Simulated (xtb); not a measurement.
**C2H6ClPSi (SMILES C=C[SiH](P)Cl) at GFN1-xTB**

What is the vertical ionisation energy of C2H6ClPSi at GFN1-xTB? 

The calculation is run with xtb 6.7.1.

19 further runs of the same task are left out: 19 set aside as unsound or not needed.

### Step 1. The structure to begin with

C2H6ClPSi: 11 atoms, total charge 0, spin state singlet. SMILES: `C=C[SiH](P)Cl`. Geometry: relaxed at GFN2-xTB. This is one conformer, not always the lowest.

Bond lengths: C1–C2 1.324 Å, C2–Si3 1.894 Å, Si3–P4 2.254 Å, Si3–Cl5 2.027 Å, C1–H6 1.079 Å, C1–H7 1.079 Å, C2–H8 1.083 Å, Si3–H9 1.464 Å, P4–H10 1.385 Å, P4–H11 1.386 Å. Some angles: C1–C2–Si3 124.4°, C2–Si3–P4 113.9°, C2–Si3–Cl5 109.3°, P4–Si3–Cl5 107.0°, C1–C2–H8 118.5°, Si3–C2–H8 117.1°, C2–C1–H6 121.9°, C2–C1–H7 122.5°, C2–Si3–H9 109.3°, P4–Si3–H9 108.7°.

### Step 2. Energy and forces at GFN1-xTB

Contents of start.xyz:

```xyz
11
start
C     -1.16428000     0.74774000    -1.15631000
C     -0.03269000     1.04218000    -0.53427000
Si     0.58301000     0.17479000     1.03313000
P      0.95963000    -2.03141000     0.76640000
Cl    -0.80805000     0.36483000     2.49562000
H     -1.83277000    -0.01680000    -0.79138000
H     -1.48393000     1.25933000    -2.05125000
H      0.59839000     1.81854000    -0.94814000
H      1.82184000     0.81242000     1.48393000
H      1.61325000    -1.88669000    -0.44609000
H     -0.25439000    -2.28492000     0.14836000
```

The run is started by

```sh
$ xtb start.xyz --gfn1 --chrg 0 --grad --json > xtb.out 2> xtb.err
```

Output:

```text
* xtb version 6.7.1
[...]
[WARNING] Please study the warnings concerning your input carefully
-1- prog_main_parseArguments: The use of '--gfn1' is discouraged, please use '--gfn 1' next time
########################################################################
[...]
          :  # basis functions                  50          :
[...]
          :  # electrons                        30          :
[...]
          :  Hamiltonian                  GFN1-xTB          :
[...]
          :  net charge                          0          :
          :  unpaired electrons                  0          :
[...]
   *** convergence criteria satisfied after 11 iterations ***
[...]
         ::                     SUMMARY                     ::
         :::::::::::::::::::::::::::::::::::::::::::::::::::::
         :: total energy             -16.245685993162 Eh    ::
         :: gradient norm              0.029339787973 Eh/a0 ::
         :: HOMO-LUMO gap              3.553135957571 eV    ::
         ::.................................................::
         :: SCC energy               -16.404883036630 Eh    ::
         :: -> electrostatic           0.001915631113 Eh    ::
         :: repulsion energy           0.164488923059 Eh    ::
         :: dispersion energy         -0.005291879590 Eh    ::
         :: halogen bond corr.         0.000000000000 Eh    ::
         :: add. restraining           0.000000000000 Eh    ::
         :: total charge              -0.000000000000 e     ::
         :::::::::::::::::::::::::::::::::::::::::::::::::::::
[...]
        15        2.0000           -0.3947636             -10.7421 (HOMO)
        16                         -0.2641883              -7.1889 (LUMO)
[...]
     #   Z sym  total        # sym  WBO       # sym  WBO       # sym  WBO
 ---------------------------------------------------------------------------
     1   6 C    3.997 --     2 C    1.920     7 H    0.977     6 H    0.976
     2   6 C    3.961 --     1 C    1.920     3 Si   1.007     8 H    0.951
     3  14 Si   4.701 --     5 Cl   1.392     4 P    1.134     2 C    1.007
                             9 H    0.922
     4  15 P    3.128 --     3 Si   1.134    10 H    0.942    11 H    0.935
     5  17 Cl   1.472 --     3 Si   1.392
     6   1 H    1.009 --     1 C    0.976
     7   1 H    1.008 --     1 C    0.977
     8   1 H    1.006 --     2 C    0.951
     9   1 H    0.993 --     3 Si   0.922
    10   1 H    1.004 --     4 P    0.942
    11   1 H    1.004 --     4 P    0.935
 ---------------------------------------------------------------------------
[...]
          | TOTAL ENERGY              -16.245685993162 Eh   |
          | GRADIENT NORM               0.029339787973 Eh/α |
          | HOMO-LUMO GAP               3.553135957571 eV   |
           -------------------------------------------------
[...]
```

Standard error:

```text
normal termination of xtb
```

It took 0.05 s on 1 thread of Intel Xeon Platinum 8375C at 2.90GHz (Ice Lake), shared host.

### Step 3. The doublet cation

Contents of .CHRG:

```
1
```

Contents of .UHF:

```
1
```

Contents of mol.xyz:

```xyz
11

C     -1.164280     0.747740    -1.156310
C     -0.032690     1.042180    -0.534270
Si     0.583010     0.174790     1.033130
P      0.959630    -2.031410     0.766400
Cl    -0.808050     0.364830     2.495620
H     -1.832770    -0.016800    -0.791380
H     -1.483930     1.259330    -2.051250
H      0.598390     1.818540    -0.948140
H      1.821840     0.812420     1.483930
H      1.613250    -1.886690    -0.446090
H     -0.254390    -2.284920     0.148360
```

The run is started by

```sh
$ xtb mol.xyz --grad --gfn 1 --parallel 1 > out.txt
```

Output:

```text
* xtb version 6.7.1
[...]
          :  # basis functions                  50          :
[...]
          :  # electrons                        29          :
[...]
          :  Hamiltonian                  GFN1-xTB          :
[...]
          :  net charge                          1          :
          :  unpaired electrons                  1          :
[...]
   *** convergence criteria satisfied after 15 iterations ***
[...]
         ::                     SUMMARY                     ::
         :::::::::::::::::::::::::::::::::::::::::::::::::::::
         :: total energy             -15.744760609673 Eh    ::
         :: gradient norm              0.045835392425 Eh/a0 ::
         :: HOMO-LUMO gap              4.072060590281 eV    ::
         ::.................................................::
         :: SCC energy               -15.903957653141 Eh    ::
         :: -> electrostatic           0.092929015491 Eh    ::
         :: repulsion energy           0.164488923059 Eh    ::
         :: dispersion energy         -0.005291879590 Eh    ::
         :: halogen bond corr.         0.000000000000 Eh    ::
         :: add. restraining           0.000000000000 Eh    ::
         :: total charge               1.000000000128 e     ::
         :::::::::::::::::::::::::::::::::::::::::::::::::::::
[...]
        15        1.0006           -0.6048143             -16.4578 (HOMO)
        16                         -0.4551689             -12.3858 (LUMO)
[...]
     #   Z sym  total        # sym  WBO       # sym  WBO       # sym  WBO
 ---------------------------------------------------------------------------
     1   6 C    3.979 --     2 C    1.911     6 H    0.958     7 H    0.939
                             3 Si   0.109
     2   6 C    3.957 --     1 C    1.911     3 Si   0.937     8 H    0.903
                             4 P    0.112
     3  14 Si   4.509 --     5 Cl   1.554     2 C    0.937     9 H    0.885
                             4 P    0.858     1 C    0.109
     4  15 P    3.012 --    10 H    0.933    11 H    0.925     3 Si   0.858
                             2 C    0.112
     5  17 Cl   1.725 --     3 Si   1.554
     6   1 H    1.002 --     1 C    0.958
     7   1 H    0.994 --     1 C    0.939
     8   1 H    0.991 --     2 C    0.903
     9   1 H    0.993 --     3 Si   0.885
[...]
          | TOTAL ENERGY              -15.744760609673 Eh   |
          | GRADIENT NORM               0.045835392425 Eh/α |
          | HOMO-LUMO GAP               4.072060590281 eV   |
           -------------------------------------------------
[...]
```

Standard error:

```text
normal termination of xtb
```

It took 0.052 s on 1 thread of Intel Xeon Platinum 8375C at 2.90GHz (Ice Lake), shared host.

### Step 4. Results

At GFN1-xTB:

| quantity | value |
| --- | --- |
| singlet C2H6ClPSi: total energy | -16.24569 Eh |
| singlet C2H6ClPSi: dipole moment | 2.27 D |
| singlet C2H6ClPSi: HOMO energy | -10.74 eV |
| singlet C2H6ClPSi: LUMO energy | -7.19 eV |
| singlet C2H6ClPSi: HOMO–LUMO gap | 3.55 eV |
| singlet C2H6ClPSi: dispersion energy | -13.89 kJ/mol |
| singlet C2H6ClPSi: largest force on an atom | 0.906 eV/Å |
| doublet cation: total energy | -15.74476 Eh |
| doublet cation: HOMO energy (partly filled) | -16.46 eV |
| doublet cation: LUMO energy | -12.39 eV |
| doublet cation: dispersion energy | -13.89 kJ/mol |
| doublet cation: largest force on an atom | 1.938 eV/Å |
| vertical ionisation energy (to the doublet cation) | 13.631 eV |

What this shows: The vertical ionisation energy comes to 13.63 eV (1315 kJ/mol). The largest force (singlet C2H6ClPSi) is 0.91 eV/Å: the shape isn't a stationary point for this species at this level. No empirical shift is applied, and without it xTB methods put this difference several eV too high.
